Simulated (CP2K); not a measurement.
# CH4BrNSi (SMILES [H]/N=C\[SiH2]Br) at PM6

What is the vertical ionisation energy of CH4BrNSi at PM6? 

Program for the calculation: CP2K 2026.2.

2 further runs of the same task are left out: 1 that didn't finish, 1 set aside as unsound or not needed.

## 1. The structure to begin with

CH4BrNSi has 8 atoms, charge 0, and is taken as a singlet. As SMILES, `[H]/N=C\[SiH2]Br`. The shape is that of a GFN2-xTB optimisation. This is one conformer, not always the lowest.

Bond lengths: N1–C2 1.255 Å, C2–Si3 1.908 Å, Si3–Br4 2.219 Å, N1–H5 1.023 Å, C2–H6 1.090 Å, Si3–H7 1.454 Å, Si3–H8 1.454 Å. Angles: N1–C2–Si3 129.1°, C2–Si3–Br4 105.3°, N1–C2–H6 114.8°, Si3–C2–H6 116.1°, C2–N1–H5 116.0°, C2–Si3–H7 111.3°, C2–Si3–H8 111.4°, Br4–Si3–H7 106.8°, Br4–Si3–H8 106.8°, H7–Si3–H8 114.6°.

## 2. Energy and gradient at PM6

molecule.xyz

```xyz
8

N     -0.644720     1.736290    -0.003750
C      0.104040     0.874490     0.516550
Si     0.374160    -0.946510     0.014910
Br    -1.015200    -1.300350    -1.678850
H     -1.195290     1.424400    -0.807180
H      0.679140     1.225540     1.372870
H      1.719010    -1.160270    -0.494310
H     -0.021130    -1.853590     1.079770
```

calc.inp

```
&GLOBAL
  PROJECT calc
  RUN_TYPE ENERGY_FORCE
  PRINT_LEVEL MEDIUM
&END GLOBAL
&FORCE_EVAL
  METHOD QUICKSTEP
  &DFT
    &QS
      METHOD PM6
      EPS_DEFAULT 1.0E-10
      &SE
        &COULOMB
          CUTOFF [angstrom] 50
          RC_RANGE [angstrom] 0
        &END COULOMB
        &EXCHANGE
          CUTOFF [angstrom] 50
          RC_RANGE [angstrom] 0
        &END EXCHANGE
      &END SE
    &END QS
    &POISSON
      PERIODIC NONE
      POISSON_SOLVER ANALYTIC
    &END POISSON
    &SCF
      SCF_GUESS ATOMIC
      EPS_SCF 1.0E-06
      MAX_SCF 80
      &DIAGONALIZATION
        ALGORITHM STANDARD
      &END DIAGONALIZATION
      &MIXING
        METHOD DIRECT_P_MIXING
        ALPHA 0.4
      &END MIXING
    &END SCF
    &PRINT
      &MOMENTS
        PERIODIC F
        REFERENCE COM
        MAX_MOMENT 1
      &END MOMENTS
      &MO ON
        ENERGIES T
        OCCUPATION_NUMBERS T
        NDIGITS 6
        &EACH
          QS_SCF 0
        &END EACH
        ADD_LAST NUMERIC
      &END MO
      &HIRSHFELD OFF
      &END HIRSHFELD
    &END PRINT
  &END DFT
  &SUBSYS
    &CELL
      ABC 10.9 11.6 11.1
      PERIODIC NONE
    &END CELL
    &TOPOLOGY
      COORD_FILE_NAME molecule.xyz
      COORD_FILE_FORMAT XYZ
      &CENTER_COORDINATES
      &END CENTER_COORDINATES
    &END TOPOLOGY
  &END SUBSYS
  &PRINT
    &FORCES ON
    &END FORCES
  &END PRINT
&END FORCE_EVAL
```

Run with:

```
OMP_NUM_THREADS=1 cp2k.psmp -i calc.inp -o calc.out
```

The log of the run:

```text
CP2K| version string:                                       CP2K version 2026.2
[...]
 GLOBAL| Method name                                                        CP2K
[...]
 GLOBAL| Run type                                                   ENERGY_FORCE
[...]
                             - Atoms:                                          8
[...]
                             - Spherical basis functions:                     30
[...]
 Number of electrons:                                                         24
[...]
     1 P_Mix/Diag. 0.40E+00    0.0     0.67627415       -19.2477477153 -1.92E+01
[...]
    16 DIIS/Diag.  0.12E-06    0.0     0.00000027       -24.1618213844 -1.36E-11
  *** SCF run converged in    16 steps ***
  Core-core repulsion energy [eV]:                           1189.05772873033084
  Core Hamiltonian energy [eV]:                             -1026.18220542529843
  Two-electron integral energy [eV]:                        -1640.70423933671691
  Electronic energy [eV]:                                   -1846.53432509365689
  Total energy [eV]:                                         -657.47659636332617
  Atomic reference energy [eV]:                               657.73788203904144
  Heat of formation [kcal/mol]:                                 6.02539130001160
[...]
 SE_DIPOLE| Moment [Debye]         -1.49555100       1.83087525      -0.86739892
 SE_DIPOLE| Derivative [a.u.]       0.00000000       0.00000000       0.00000000
 ENERGY| Total FORCE_EVAL ( QS ) energy [hartree]            -24.161821384358738
 FORCES| Atomic forces [hartree/bohr]
 FORCES|   Atom     x               y               z               |f|
 FORCES|      1 -3.21775972E-02  2.95037404E-02 -2.52140579E-02   5.04144540E-02
 FORCES|      2  2.62292558E-02 -4.10617432E-02  1.27593565E-02   5.03670705E-02
 FORCES|      3 -7.79314950E-03  6.17035581E-03 -5.40635418E-03   1.13152612E-02
 FORCES|      4 -1.56505067E-03  2.69975613E-04 -1.64030868E-03   2.28317389E-03
 FORCES|      5 -5.49819840E-03  8.01974683E-03 -3.31861417E-03   1.02742262E-02
 FORCES|      6  1.07492612E-02  5.26438757E-04  1.31724131E-02   1.70098860E-02
 FORCES|      7  7.95894592E-03 -5.08380749E-04  2.16703224E-03   8.26433905E-03
 FORCES|      8  2.09653292E-03 -2.92013344E-03  7.48053303E-03   8.29945805E-03
 FORCES| Sum     3.26128013E-16 -1.38777878E-16 -3.05311332E-16
 FORCES| Total atomic force                                       4.67796740E-16
[...]
```

It took 0.28 s on 1 thread of Arm Neoverse V1, shared host.

## 3. The doublet cation, same level

molecule.xyz is that of step 2.

Changes to calc.inp since step 2:

```diff
@@ -1,6 +1 @@
-&GLOBAL
-  PROJECT calc
-  RUN_TYPE ENERGY_FORCE
-  PRINT_LEVEL MEDIUM
-&END GLOBAL
 &FORCE_EVAL
@@ -8,2 +3,5 @@
   &DFT
+    CHARGE 1
+    MULTIPLICITY 2
+    UNRESTRICTED_KOHN_SHAM T
     &QS
@@ -26,2 +24,3 @@
     &END POISSON
+    ! self-consistent field
     &SCF
@@ -30,2 +29,3 @@
       MAX_SCF 80
+      ADDED_MOS 8
       &DIAGONALIZATION
@@ -38,2 +38,3 @@
     &END SCF
+    ! extra output
     &PRINT
@@ -59,3 +60,3 @@
     &CELL
-      ABC 10.9 11.6 11.1
+      ABC [angstrom] 10.9 11.6 11.1
       PERIODIC NONE
@@ -74 +75,7 @@
 &END FORCE_EVAL
+
+&GLOBAL
+  PROJECT_NAME calc
+  RUN_TYPE ENERGY_FORCE
+  PRINT_LEVEL MEDIUM
+&END GLOBAL
```

Run with:

```
OMP_NUM_THREADS=1 cp2k.psmp -i calc.inp > calc.out 2>&1
```

The log of the run:

```text
CP2K| version string:                                       CP2K version 2026.2
[...]
 GLOBAL| Method name                                                        CP2K
[...]
 GLOBAL| Run type                                                   ENERGY_FORCE
[...]
                             - Atoms:                                          8
[...]
                             - Spherical basis functions:                     30
[...]
 Number of electrons:                                                         12
[...]
     1 P_Mix/Diag. 0.40E+00    0.0     0.33638874       -19.6260928986 -1.96E+01
[...]
    19 DIIS/Diag.  0.25E-06    0.0     0.00000019       -23.8364108994 -8.80E-12
  *** SCF run converged in    19 steps ***
  Core-core repulsion energy [eV]:                           1189.05772873033084
  Core Hamiltonian energy [eV]:                              -991.80786916273473
  Two-electron integral energy [eV]:                        -1691.74317262530349
  Electronic energy [eV]:                                   -1837.67945547538648
  Total energy [eV]:                                         -648.62172674505575
  Atomic reference energy [eV]:                               657.73788203904144
  Heat of formation [kcal/mol]:                               210.22355185594907
[...]
 SE_DIPOLE| Moment [Debye]         -2.73748373      -5.94383062      -5.54034585
 SE_DIPOLE| Derivative [a.u.]       0.00000000       0.00000000       0.00000000
 ENERGY| Total FORCE_EVAL ( QS ) energy [hartree]            -23.836410899359457
 FORCES| Atomic forces [hartree/bohr]
 FORCES|   Atom     x               y               z               |f|
 FORCES|      1  6.67022896E-03 -6.57749118E-02 -2.10955098E-02   6.93963365E-02
 FORCES|      2 -1.40511351E-02  5.93975339E-02  9.07244082E-03   6.17074599E-02
 FORCES|      3 -6.13232344E-03 -4.46161641E-02 -2.57350580E-02   5.18700366E-02
 FORCES|      4  4.44816874E-03  6.60439986E-03  7.79333702E-03   1.11418313E-02
 FORCES|      5 -2.02215530E-02  3.83253830E-02 -7.37531501E-03   4.39561311E-02
 FORCES|      6  2.16894143E-02 -5.74569786E-03  2.37608455E-02   3.26805985E-02
 FORCES|      7  7.47231727E-03  7.45011293E-03  3.46446947E-03   1.11059559E-02
 FORCES|      8  1.24882226E-04  4.35934402E-03  1.01147900E-02   1.10149196E-02
 FORCES| Sum    -2.42861287E-16 -1.23512311E-15 -2.08166817E-17
 FORCES| Total atomic force                                       1.25894561E-15
[...]
```

Run time: 0.3 s. Hardware: 1 thread of Arm Neoverse V1, shared host.

## 4. What came out

Level: PM6.

```
                                                   quantity           value
                             singlet CH4BrNSi: total energy    -24.16182 Eh
                            singlet CH4BrNSi: dipole moment          2.52 D
                              singlet CH4BrNSi: HOMO energy        -9.40 eV
singlet CH4BrNSi: heat of formation at this unrelaxed shape    6.0 kcal/mol
                 singlet CH4BrNSi: largest force on an atom      2.592 eV/Å
                               doublet cation: total energy    -23.83641 Eh
         doublet cation: HOMO energy (highest over α and β)       -14.77 eV
          doublet cation: LUMO energy (lowest over α and β)        -8.33 eV
  doublet cation: heat of formation at this unrelaxed shape  210.2 kcal/mol
                   doublet cation: largest force on an atom      3.569 eV/Å
         vertical ionisation energy (to the doublet cation)        8.855 eV
```

Removing an electron at fixed nuclei costs 8.85 eV (204 kcal/mol). The largest force (singlet CH4BrNSi) is 2.59 eV/Å: the shape isn't a stationary point for this species at this level.
